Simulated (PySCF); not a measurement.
# C₉H₇+: first hyperpolarisability

Wanted: first hyperpolarisability for C₉H₇+ (`C#Cc1ccc[cH+]cc1`).

Programs: PySCF 2.14.0, with routines of our own; each step states its level. All values are computed. Atoms count from 0.

### Step 1. The starting structure

16 atoms, charge 1, multiplicity 1; geometry from: GFN2-xTB, altered.

### Step 2. First hyperpolarisability: quadratic response LDA/def2-SVPD

The job: settings as JSON, then the geometry in Å.

```
{"job": {"kind": "beta", "xc": "LDA", "basis": "def2-SVPD", "wavelengths": [1550, 1064, 694.3], "frozen_core": false, "scf": {"max_cycle": 96}}, "charge": 1, "multiplicity": 1}
C      3.612935     0.120641     0.046464
C      3.492576     0.116673     0.044688
C      1.000035     0.034322     0.010289
C      0.422069    -1.157187    -0.464029
C     -0.914193    -1.481879    -0.588394
C     -2.039197    -0.710847    -0.281586
C     -2.088277     0.575743     0.224950
C     -1.025076     1.418611     0.561672
C      0.332542     1.183413     0.471589
H      4.665085     0.154906     0.062809
H      1.133588    -1.916953    -0.768279
H     -1.120698    -2.471487    -0.978549
H     -2.995318    -1.185637    -0.466836
H     -3.078087     0.986237     0.385259
H     -1.306600     2.391015     0.948173
H      0.984251     1.987089     0.796353
```

With the program's defaults for keys left out, this is: quadratic response LDA/def2-SVPD first hyperpolarisability, Taylor convention, gas phase.

Started as:

```bash
OMP_NUM_THREADS=1 python excited_run.py task.json out
```

One launch serves the whole session: the jobs run in the order shown.

What it wrote:

```text
final grid: 138480 points
cycle   1  E = -251.1060439596  dE =  2.864e+01  |g| = 6.991e-01  |ddm| = 2.103e+03
cycle   2  E = -251.0833722918  dE =  2.267e-02  |g| = 5.564e-01  |ddm| = 1.845e+02
cycle   3  E = -251.1053124728  dE = -2.194e-02  |g| = 4.847e-01  |ddm| = 3.251e+01
cycle   4  E = -251.1633627274  dE = -5.805e-02  |g| = 2.246e-01  |ddm| = 1.927e+01
cycle   5  E = -251.1790818423  dE = -1.572e-02  |g| = 3.686e-02  |ddm| = 3.062e+00
cycle   6  E = -251.1794109383  dE = -3.291e-04  |g| = 1.896e-02  |ddm| = 1.060e+00
cycle   7  E = -251.1795032773  dE = -9.234e-05  |g| = 3.889e-03  |ddm| = 3.304e-01
cycle   8  E = -251.1795067972  dE = -3.520e-06  |g| = 1.122e-03  |ddm| = 9.166e-02
cycle   9  E = -251.1795070970  dE = -2.998e-07  |g| = 3.493e-04  |ddm| = 2.857e-02
cycle  10  E = -251.1795071288  dE = -3.184e-08  |g| = 2.880e-05  |ddm| = 1.872e-02
cycle  11  E = -251.1795071291  dE = -2.681e-10  |g| = 1.466e-05  |ddm| = 3.225e-03
converged SCF energy = -251.1795071291

Lowest singlets (eV, f): 1.7751 0.0000  2.0059 0.0018  4.6846 0.0529

First hyperpolarisability (au)
process     nm      |vector|   parallel      HRS      DR
static         -     1047.01     -628.2     391.17   7.816
eope      1550.0     1083.31    -649.98          -       -
eope      1064.0     1119.27    -671.56          -       -
```

It took 26 s on 1 thread of INTEL XEON PLATINUM 8581C at 2.10GHz, shared host; peak memory 0.82 GiB.

The run ended normally, but its values are not to be used for the molecule: one atom of the first bond was moved so that the bond is 0.1 times as long.

### Step 3. First hyperpolarisability: quadratic response CAM-B3LYP/def2-SVP

Settings changed since step 2:

```diff
@@ -1,4 +1,4 @@
-{"job": {"kind": "beta", "xc": "LDA", "basis": "def2-SVPD", "wavelengths": [1550, 1064, 694.3], "frozen_core": false, "scf": {"max_cycle": 96}}, "charge": 1, "multiplicity": 1}
+{"job": {"kind": "beta", "xc": "CAM-B3LYP", "basis": "def2-SVP", "wavelengths": [1907, 589.3, 532, 300], "frozen_core": false, "scf": {"aux": "def2-qzvpp-jkfit"}}, "charge": 1, "multiplicity": 1}
 C      3.612935     0.120641     0.046464
-C      3.492576     0.116673     0.044688
+C      2.409343     0.080957     0.028703
 C      1.000035     0.034322     0.010289
```

Method: quadratic response CAM-B3LYP/def2-SVP first hyperpolarisability, Taylor convention, gas phase.

What it wrote:

```text
final grid: 138480 points
cycle   1  E = -346.3125249484  dE =  2.038e+00  |g| = 3.287e-01  |ddm| = 5.167e+00
cycle   2  E = -346.3219187150  dE = -9.394e-03  |g| = 3.176e-01  |ddm| = 1.086e+00
cycle   3  E = -346.3466047621  dE = -2.469e-02  |g| = 1.051e-01  |ddm| = 4.313e-01
cycle   4  E = -346.3489161513  dE = -2.311e-03  |g| = 4.956e-02  |ddm| = 1.472e-01
cycle   5  E = -346.3495311673  dE = -6.150e-04  |g| = 3.217e-03  |ddm| = 5.902e-02
cycle   6  E = -346.3495342466  dE = -3.079e-06  |g| = 1.454e-03  |ddm| = 7.465e-03
cycle   7  E = -346.3495349225  dE = -6.759e-07  |g| = 6.690e-04  |ddm| = 2.507e-03
cycle   8  E = -346.3495350881  dE = -1.656e-07  |g| = 1.705e-04  |ddm| = 9.718e-04
cycle   9  E = -346.3495351010  dE = -1.295e-08  |g| = 6.863e-05  |ddm| = 3.060e-04
cycle  10  E = -346.3495351039  dE = -2.915e-09  |g| = 2.328e-05  |ddm| = 1.381e-04
cycle  11  E = -346.3495351043  dE = -3.491e-10  |g| = 9.848e-06  |ddm| = 5.089e-05
converged SCF energy = -346.3495351043

Lowest singlets (eV, f): 3.9484 0.0000  4.1431 0.2805  4.2780 0.0181

First hyperpolarisability (au)
process     nm      |vector|   parallel      HRS      DR
static         -      909.13    -545.48     375.39   5.046
shg       1907.0     1043.29    -625.97     430.39   5.097
eope      1907.0      950.71    -570.42          -       -
eope       589.3     1550.14    -930.08          -       -
eope       532.0     1795.03   -1077.01          -       -
```

Run time: 29 s. Hardware: 1 thread of INTEL XEON PLATINUM 8581C at 2.10GHz, shared host; peak memory 0.77 GiB.

Warnings kept with the result: second harmonic within 0.3 eV of the first excitation or beyond it: left out; second harmonic within 0.3 eV of the first excitation or beyond it: left out; second harmonic within 0.3 eV of the first excitation or beyond it: left out.

### Step 4. What came out

| quantity | value |
| --- | --- |
| β vector (step 3, quadratic response CAM-B3LYP/def2-SVP) | static 909, SHG 1907.0 nm 1043 au |
| runs | 0 failed, 1 ended on unsound input |

What this shows: β grows from 909 au (static) to 1043 au for doubling at 1907.0 nm: normal dispersion, which grows as twice the photon energy moves toward the bright states.

Hardware used for the timed runs behind this: one thread of Intel Xeon Platinum 8581C. The machines were shared with other jobs.
